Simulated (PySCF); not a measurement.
# C₆H₆MnN₆ (+3): ligand-field states

What do calculations give for the ligand-field states of C₆H₆MnN₆ (+3)?

Programs: PySCF 2.14.0, with routines of our own; each step states its level. All values are computed. Atoms count from 0.

### 1 The system as given

19 atoms, charge 3, states of the metal's open shell are computed; geometry from: model geometry, bond lengths from ionic radii.

### 2 Ligand-field states: state-averaged CASSCF

Job settings and geometry (Å):

```
{"job": {"kind": "lf", "basis": {"metal": "x2c-TZVPall", "ligand": "x2c-SVPall"}, "nevpt": true}, "charge": 3, "metal": "Mn", "open_shell": "d4"}
Mn     0.000000     0.000000     0.000000
N      0.000000     0.000000     2.065000
C      0.000000     0.000000     3.215000
H      0.000000     0.000000     4.295000
N      0.000000     0.000000    -2.065000
C      0.000000     0.000000    -3.215000
H      0.000000     0.000000    -4.295000
N      2.065000     0.000000     0.000000
C      3.215000     0.000000     0.000000
H      4.295000     0.000000     0.000000
N     -2.065000     0.000000     0.000000
C     -3.215000     0.000000     0.000000
H     -4.295000     0.000000     0.000000
N      0.000000     2.065000     0.000000
C      0.000000     3.215000     0.000000
H      0.000000     4.295000     0.000000
N     -0.000000    -2.065000     0.000000
C     -0.000000    -3.215000     0.000000
H     -0.000000    -4.295000     0.000000
```

With the program's defaults for keys left out, this is: state-averaged CASSCF of the metal d shell, SC-NEVPT2 on the averaged canonical orbitals, state-interaction spin-orbit coupling.

Launch:

```console
$ OMP_NUM_THREADS=1 python lf_run.py task.json out
```

This one command runs all jobs of the session in turn.

Standard output:

```text
basis functions 246, electrons 106, active (4e, 5o)
stage 1: DIIS on the effective Fock matrix, level shift 0.30
cycle   1  E = -1711.6688167363  dE = -1.712e+03  max|g| = 7.752e-01
cycle   2  E = -1712.4820325785  dE = -8.132e-01  max|g| = 6.658e-01
cycle   3  E = -1713.2549323841  dE = -7.729e-01  max|g| = 3.424e-01
cycle   4  E = -1713.2262364777  dE =  2.870e-02  max|g| = 3.359e-01
cycle   5  E = -1713.3251279486  dE = -9.889e-02  max|g| = 1.596e-01
cycle   6  E = -1713.3539797617  dE = -2.885e-02  max|g| = 3.881e-02
cycle   7  E = -1713.3561040173  dE = -2.124e-03  max|g| = 3.421e-02
cycle   8  E = -1713.3548728616  dE =  1.231e-03  max|g| = 5.475e-02
cycle   9  E = -1713.3589983701  dE = -4.126e-03  max|g| = 1.092e-02
cycle  10  E = -1713.3584190854  dE =  5.793e-04  max|g| = 2.141e-02
cycle  11  E = -1713.3554948515  dE =  2.924e-03  max|g| = 4.768e-02
cycle  12  E = -1713.3407280585  dE =  1.477e-02  max|g| = 1.086e-01
cycle  13  E = -1713.2690634085  dE =  7.166e-02  max|g| = 2.415e-01
cycle  14  E = -1712.9536359263  dE =  3.154e-01  max|g| = 6.136e-01
cycle  15  E = -1712.1166110741  dE =  8.370e-01  max|g| = 1.268e+00
stage 2: quasi-Newton rotations from the point of smallest gradient
cycle  17  E = -1713.3591096023  dE = -1.112e-04  max|g| = 1.681e-03
cycle  18  E = -1713.3591141201  dE = -4.518e-06  max|g| = 1.457e-03
cycle  19  E = -1713.3591186819  dE = -4.562e-06  max|g| = 1.014e-04
cycle  20  E = -1713.3591187518  dE = -6.998e-08  max|g| = 4.667e-05
cycle  21  E = -1713.3591187587  dE = -6.854e-09  max|g| = 4.542e-05
cycle  22  E = -1713.3591187601  dE = -1.432e-09  max|g| = 4.240e-06
converged average energy = -1713.3591187601

 mult deg   label        CASSCF/cm-1   NEVPT2/cm-1
   5   2   5Eg                 0.0           0.0
   3   3   3T1g            11165.6        6260.0
   1   3   1T2g            22651.4       16943.9
   5   3   5T2g            14333.6       17867.9
   1   2   1Eg             23953.8       19191.2
   3   2   3Eg             21785.4       20874.1
   3   3   3T1g            23344.8       21686.8
   3   3   3T2g            24253.6       22601.6
   3   1   3A1g            26743.2       24238.6
   3   1   3A2g            26494.2       24499.9
   1   1   1A1g            30204.7       24787.3
   3   2   3Eg             30441.9       27524.2
   1   3   1T2g            33288.8       31208.5
   1   1   1A2g            33137.9       31887.2
   1   3   1T1g            35471.2       33229.7
   3   3   3T1g            34722.7       35378.6
   1   2   1Eg             39613.1       35749.9
   3   3   3T2g            36192.7       37390.0
   3   3   3T1g            36747.2       37477.5
   3   3   3T2g            43402.3       40155.6
   3   2   3Eg             43523.0       42719.9
   3   3   3T2g            43156.3       43783.3
   1   1   1A1g            48612.3       47445.5
   1   2   1Eg             47726.3       47574.1
   1   3   1T2g            45945.0       47709.3
   3   3   3T1g            47047.4       49402.6
   1   3   1T1g            52473.7       49751.0
   1   3   1T2g            53059.8       49896.6
   1   1   1A1g            56961.5       51055.7
   1   3   1T2g            58981.4       56853.3
   1   1   1A2g            60461.9       58043.5
   3   3   3T1g            62952.7       58110.6
   1   3   1T1g            58850.9       58702.5
   3   1   3A2g            69201.8       64627.6
   3   3   3T1g            70943.8       66760.0
   1   3   1T1g            72260.7       68887.7
   1   2   1Eg             74579.4       70051.3
   3   3   3T2g            71971.4       70056.5
   1   1   1A1g            77807.8       79966.7
   1   3   1T2g            83599.1       80703.7
   1   3   1T2g            95127.8       85717.4
   1   2   1Eg            100029.0       90052.7
   1   1   1A1g           123612.7      109736.7

spin-orbit levels / cm-1
      0.00  x1  5Eg 0.99
     13.62  x3  5Eg 0.99
     27.00  x2  5Eg 1.00
     38.12  x3  5Eg 1.00
     49.29  x1  5Eg 1.00
   6059.64  x1  3T1g 0.99
   6200.82  x3  3T1g 1.00
   6430.81  x3  3T1g 1.00
   6446.33  x2  3T1g 1.00
  16939.59  x3  1T2g 0.98
  17708.35  x1  5T2g 0.99
  17720.05  x3  5T2g 0.99
  17730.13  x3  5T2g 0.99
  17961.68  x2  5T2g 0.99
  17967.52  x3  5T2g 0.99
  18126.41  x3  5T2g 0.99
  19180.19  x2  1Eg 0.98
  20912.83  x3  3Eg 1.00
  20932.31  x3  3Eg 1.00
  21376.51  x1  3T1g 0.98
  21573.36  x3  3T1g 0.99
  21948.60  x2  3T1g 0.99
  21964.04  x3  3T1g 0.99
  22592.95  x3  3T2g 0.99
  22633.31  x2  3T2g 0.97
  22770.77  x3  3T2g 0.98
```

Wall time 50 s (1 thread of Arm Neoverse V1, shared host); peak memory 0.71 GiB.

From this job:

```tsv
quantity	value
spin-orbit constant ζ	341 cm⁻¹
```

Powder susceptibility:

```tsv
T (K)	χT (cm³ K/mol)	μ(eff)
2	0.592	2.18
5	1.423	3.37
10	2.209	4.20
20	2.683	4.63
30	2.817	4.75
50	2.898	4.81
75	2.927	4.84
100	2.939	4.85
150	2.949	4.86
200	2.955	4.86
250	2.959	4.86
300	2.962	4.87
```

The fields below are evaluated on a grid from the run's orbitals.

The spin density lies nearest to Mn0 93 %.

### 3 Ligand-field states: state-averaged CASSCF (bond length × 0.92)

Job settings and geometry (Å):

```
{"job": {"kind": "lf", "basis": {"metal": "x2c-TZVPall", "ligand": "x2c-SVPall"}, "nevpt": true, "reuse": true}, "charge": 3, "metal": "Mn", "open_shell": "d4"}
Mn     0.000000     0.000000     0.000000
N      0.000000     0.000000     1.899800
C      0.000000     0.000000     3.049800
H      0.000000     0.000000     4.129800
N      0.000000     0.000000    -1.899800
C      0.000000     0.000000    -3.049800
H      0.000000     0.000000    -4.129800
N      1.899800     0.000000     0.000000
C      3.049800     0.000000     0.000000
H      4.129800     0.000000     0.000000
N     -1.899800     0.000000     0.000000
C     -3.049800     0.000000     0.000000
H     -4.129800     0.000000     0.000000
N      0.000000     1.899800     0.000000
C      0.000000     3.049800     0.000000
H      0.000000     4.129800     0.000000
N     -0.000000    -1.899800     0.000000
C     -0.000000    -3.049800     0.000000
H     -0.000000    -4.129800     0.000000
```

Method: state-averaged CASSCF of the metal d shell, SC-NEVPT2 on the averaged canonical orbitals, state-interaction spin-orbit coupling.

Standard output:

```text
basis functions 246, electrons 106, active (4e, 5o)
start from the orbitals of the previous structure
stage 1: DIIS on the effective Fock matrix, level shift 0.30
cycle   1  E = -1702.4420564867  dE = -1.702e+03  max|g| = 1.177e+01
cycle   2  E = -1710.5954198762  dE = -8.153e+00  max|g| = 1.441e+00
cycle   3  E = -1711.6487420209  dE = -1.053e+00  max|g| = 1.414e+00
cycle   4  E = -1713.1333609974  dE = -1.485e+00  max|g| = 1.992e-01
cycle   5  E = -1713.2000559082  dE = -6.669e-02  max|g| = 1.492e-01
cycle   6  E = -1713.2253894098  dE = -2.533e-02  max|g| = 9.411e-02
cycle   7  E = -1713.2594104270  dE = -3.402e-02  max|g| = 3.081e-02
cycle   8  E = -1713.2355205359  dE =  2.389e-02  max|g| = 1.253e-01
cycle   9  E = -1713.1433677773  dE =  9.215e-02  max|g| = 2.962e-01
cycle  10  E = -1713.1032983327  dE =  4.007e-02  max|g| = 4.194e-01
cycle  11  E = -1713.1039356717  dE = -6.373e-04  max|g| = 3.514e-01
cycle  12  E = -1713.1086946699  dE = -4.759e-03  max|g| = 3.347e-01
cycle  13  E = -1713.1281686032  dE = -1.947e-02  max|g| = 4.097e-01
cycle  14  E = -1713.1775992440  dE = -4.943e-02  max|g| = 3.181e-01
cycle  15  E = -1713.2455194722  dE = -6.792e-02  max|g| = 1.346e-01
stage 2: quasi-Newton rotations from the point of smallest gradient
cycle  17  E = -1713.2637646164  dE = -4.354e-03  max|g| = 1.208e-02
cycle  18  E = -1713.2639088883  dE = -1.443e-04  max|g| = 9.707e-03
cycle  19  E = -1713.2641155444  dE = -2.067e-04  max|g| = 1.155e-03
cycle  20  E = -1713.2641169497  dE = -1.405e-06  max|g| = 9.272e-04
cycle  21  E = -1713.2641180353  dE = -1.086e-06  max|g| = 7.742e-05
cycle  22  E = -1713.2641180552  dE = -1.988e-08  max|g| = 2.386e-05
cycle  23  E = -1713.2641180568  dE = -1.646e-09  max|g| = 5.004e-06
converged average energy = -1713.2641180568

 mult deg   label        CASSCF/cm-1   NEVPT2/cm-1
   3   3   3T1g                0.0           0.0
   5   2   5Eg             -2280.7        4371.5
   1   3   1T2g            11474.0       10657.9
   1   2   1Eg             13026.7       12707.8
   1   1   1A1g            21948.1       21311.6
   3   2   3Eg             18486.8       24068.5
   3   3   3T1g            19932.7       24886.6
   3   3   3T2g            20965.3       25749.9
   3   1   3A1g            23159.9       27211.7
   3   1   3A2g            23725.7       28248.2
   3   2   3Eg             27123.9       30367.6
   5   3   5T2g            20179.2       31749.2
   1   3   1T2g            29562.0       34022.3
   1   1   1A2g            29639.2       34733.1
   1   3   1T1g            32187.0       36241.0
   1   2   1Eg             35397.2       38245.8
   3   3   3T1g            35626.8       41212.7
   3   3   3T2g            38133.4       42799.9
   1   1   1A1g            49326.2       49844.7
   3   3   3T2g            44013.3       50745.3
   3   3   3T1g            41343.3       50782.9
   1   3   1T1g            50540.8       52238.9
   1   3   1T2g            51678.4       53623.3
   3   2   3Eg             47291.6       54963.9
   3   3   3T2g            48545.9       56761.1
   1   1   1A1g            54631.6       59683.1
   1   3   1T2g            50369.5       59867.7
   1   2   1Eg             51978.6       59880.9
   3   3   3T1g            53407.1       60444.2
   1   3   1T2g            62398.7       68667.3
   1   1   1A2g            63888.5       69409.4
   1   3   1T1g            64713.1       70833.8
   3   3   3T1g            66357.9       72321.3
   3   1   3A2g            71536.5       74541.5
   1   2   1Eg             76926.6       80190.8
   3   3   3T1g            76637.3       82243.7
   1   3   1T1g            78785.5       88070.4
   3   3   3T2g            81144.8       89430.4
   1   3   1T2g            89386.2       91210.4
   1   2   1Eg            101849.9       99081.4
   1   3   1T2g            98810.0      101932.9
   1   1   1A1g            93855.5      104822.1
   1   1   1A1g           126339.4      122561.3

spin-orbit levels / cm-1
      0.00  x1  3T1g 0.99
    171.74  x3  3T1g 0.99
    467.50  x2  3T1g 0.99
    474.90  x3  3T1g 1.00
   4725.97  x1  5Eg 1.00
   4736.75  x3  5Eg 1.00
   4747.52  x2  5Eg 0.99
   4756.84  x3  5Eg 0.99
   4766.03  x1  5Eg 0.99
  11001.12  x3  1T2g 1.00
  13049.46  x2  1Eg 1.00
  21651.94  x1  1A1g 0.99
  24412.21  x3  3Eg 1.00
  24423.69  x3  3Eg 1.00
  24934.65  x1  3T1g 0.99
  25067.30  x3  3T1g 0.99
  25390.98  x2  3T1g 0.99
  25392.51  x3  3T1g 1.00
  25986.82  x3  3T2g 0.99
  25992.31  x2  3T2g 0.99
  26195.33  x3  3T2g 0.99
  26307.47  x1  3T2g 1.00
  27563.14  x3  3A1g 1.00
  28558.14  x3  3A2g 0.98
  30674.36  x3  3Eg 0.96 5T2g 0.04
  30686.46  x3  3Eg 0.97
```

Run time: 42 s. Hardware: 1 thread of Arm Neoverse V1, shared host; peak memory 0.67 GiB.

In short:

```tsv
quantity	value
spin-orbit constant ζ	333 cm⁻¹
```

Powder susceptibility:

```tsv
T (K)	χT (cm³ K/mol)	μ(eff)
2	0.037	0.55
20	0.371	1.72
100	1.452	3.41
300	1.649	3.63
```

### 4 Ligand-field states: state-averaged CASSCF (bond length × 0.95)

Job settings and geometry (Å):

```
{"job": {"kind": "lf", "basis": {"metal": "x2c-TZVPall", "ligand": "x2c-SVPall"}, "nevpt": true, "reuse": true}, "charge": 3, "metal": "Mn", "open_shell": "d4"}
Mn     0.000000     0.000000     0.000000
N      0.000000     0.000000     1.961700
C      0.000000     0.000000     3.111700
H      0.000000     0.000000     4.191700
N      0.000000     0.000000    -1.961700
C      0.000000     0.000000    -3.111700
H      0.000000     0.000000    -4.191700
N      1.961700     0.000000     0.000000
C      3.111700     0.000000     0.000000
H      4.191700     0.000000     0.000000
N     -1.961700     0.000000     0.000000
C     -3.111700     0.000000     0.000000
H     -4.191700     0.000000     0.000000
N      0.000000     1.961700     0.000000
C      0.000000     3.111700     0.000000
H      0.000000     4.191700     0.000000
N     -0.000000    -1.961700     0.000000
C     -0.000000    -3.111700     0.000000
H     -0.000000    -4.191700     0.000000
```

Level: state-averaged CASSCF of the metal d shell, SC-NEVPT2 on the averaged canonical orbitals, state-interaction spin-orbit coupling.

Standard output:

```text
basis functions 246, electrons 106, active (4e, 5o)
start from the orbitals of the previous structure
stage 1: DIIS on the effective Fock matrix, level shift 0.30
cycle   1  E = -1710.3412579644  dE = -1.710e+03  max|g| = 7.325e+00
cycle   2  E = -1713.2100476802  dE = -2.869e+00  max|g| = 6.510e-01
cycle   3  E = -1713.2813364335  dE = -7.129e-02  max|g| = 1.835e-01
cycle   4  E = -1713.2847020200  dE = -3.366e-03  max|g| = 1.568e-01
cycle   5  E = -1713.3034754534  dE = -1.877e-02  max|g| = 9.445e-02
cycle   6  E = -1713.3150448609  dE = -1.157e-02  max|g| = 1.280e-02
cycle   7  E = -1713.3148922240  dE =  1.526e-04  max|g| = 1.758e-02
cycle   8  E = -1713.3152025360  dE = -3.103e-04  max|g| = 9.232e-03
cycle   9  E = -1713.3152784948  dE = -7.596e-05  max|g| = 1.055e-02
cycle  10  E = -1713.3152343129  dE =  4.418e-05  max|g| = 1.240e-02
cycle  11  E = -1713.3151661365  dE =  6.818e-05  max|g| = 1.269e-02
cycle  12  E = -1713.3149242020  dE =  2.419e-04  max|g| = 1.944e-02
cycle  13  E = -1713.3144160920  dE =  5.081e-04  max|g| = 2.720e-02
cycle  14  E = -1713.3128869084  dE =  1.529e-03  max|g| = 4.084e-02
cycle  15  E = -1713.3091099051  dE =  3.777e-03  max|g| = 6.705e-02
stage 2: quasi-Newton rotations from the point of smallest gradient
cycle  17  E = -1713.3153639799  dE = -1.614e-04  max|g| = 8.855e-03
cycle  18  E = -1713.3154376517  dE = -7.367e-05  max|g| = 1.226e-03
cycle  19  E = -1713.3154393666  dE = -1.715e-06  max|g| = 5.720e-04
cycle  20  E = -1713.3154401144  dE = -7.479e-07  max|g| = 2.733e-04
cycle  21  E = -1713.3154401633  dE = -4.887e-08  max|g| = 3.240e-05
cycle  22  E = -1713.3154401660  dE = -2.690e-09  max|g| = 4.992e-06
converged average energy = -1713.3154401660

 mult deg   label        CASSCF/cm-1   NEVPT2/cm-1
   5   2   5Eg                 0.0           0.0
   3   3   3T1g             6201.3         300.8
   1   3   1T2g            17702.1       10999.4
   1   2   1Eg             19203.3       13178.5
   3   2   3Eg             21224.7       20218.2
   1   1   1A1g            27013.9       20586.2
   3   3   3T1g            22715.3       21038.4
   3   3   3T2g            23714.9       21925.4
   5   3   5T2g            18924.6       23241.0
   3   1   3A1g            26014.6       23457.8
   3   1   3A2g            26261.9       24200.8
   3   2   3Eg             29922.5       26680.9
   1   3   1T2g            32496.2       30358.0
   1   1   1A2g            32487.8       31062.1
   1   3   1T1g            34976.5       32525.2
   1   2   1Eg             38528.2       34685.5
   3   3   3T1g            36822.5       36486.2
   3   3   3T2g            39123.7       39272.5
   3   3   3T2g            44692.4       42505.2
   3   3   3T1g            40550.8       42606.2
   3   2   3Eg             46872.7       47149.5
   1   3   1T1g            53035.7       48760.1
   3   3   3T2g            47567.8       48761.8
   1   1   1A1g            51381.9       49089.9
   1   3   1T2g            53846.7       49721.6
   1   1   1A1g            56106.1       50586.0
   1   2   1Eg             51377.4       52048.0
   1   3   1T2g            49747.3       52165.1
   3   3   3T1g            52519.3       53883.0
   1   3   1T2g            62136.4       61068.4
   1   1   1A2g            63653.8       61962.5
   3   3   3T1g            65599.2       63146.6
   1   3   1T1g            63802.1       63762.4
   3   1   3A2g            71784.4       67719.5
   3   3   3T1g            75151.3       72430.5
   1   2   1Eg             77126.1       73244.0
   1   3   1T1g            76457.7       76445.8
   3   3   3T2g            78135.1       78265.7
   1   3   1T2g            88612.1       85162.6
   1   3   1T2g            97735.8       91064.3
   1   1   1A1g            88201.8       92394.2
   1   2   1Eg            102329.1       92658.2
   1   1   1A1g           125980.0      113547.8

spin-orbit levels / cm-1
      0.00  x1  5Eg 0.50 3T1g 0.50
    139.59  x3  5Eg 0.60 3T1g 0.40
    301.19  x2  5Eg 0.78 3T1g 0.22
    377.25  x3  5Eg 0.84 3T1g 0.16
    480.24  x1  5Eg 1.00
    949.55  x1  3T1g 0.50 5Eg 0.50
    971.13  x3  3T1g 0.60 5Eg 0.40
   1009.26  x3  3T1g 0.84 5Eg 0.16
   1089.05  x2  3T1g 0.78 5Eg 0.22
  11459.35  x3  1T2g 1.00
  13636.66  x2  1Eg 1.00
  20687.48  x3  3Eg 1.00
  20700.17  x3  3Eg 1.00
  20825.96  x1  1A1g 0.54 3T1g 0.45
  21296.09  x3  3T1g 0.97
  21366.87  x1  3T1g 0.53 1A1g 0.46
  21661.41  x3  3T1g 0.98
  21665.20  x2  3T1g 0.97
  22219.04  x3  3T2g 0.94 5T2g 0.06
  22237.79  x2  3T2g 0.93 5T2g 0.05
  22459.89  x3  3T2g 0.96 5T2g 0.03
  22605.93  x1  3T2g 1.00
  23574.23  x3  5T2g 0.98
  23593.29  x3  5T2g 0.98
  23621.55  x1  5T2g 0.97
  23792.94  x3  5T2g 0.77 3A2g 0.21
  23902.95  x3  5T2g 0.94 3T2g 0.06
```

It took 41 s on 1 thread of Arm Neoverse V1, shared host; peak memory 0.68 GiB.

In short:

```tsv
quantity	value
spin-orbit constant ζ	337 cm⁻¹
```

Powder susceptibility:

```tsv
T (K)	χT (cm³ K/mol)	μ(eff)
2	0.052	0.65
20	0.522	2.04
100	1.913	3.91
300	2.410	4.39
```

(Continued in part 2 of 3.)
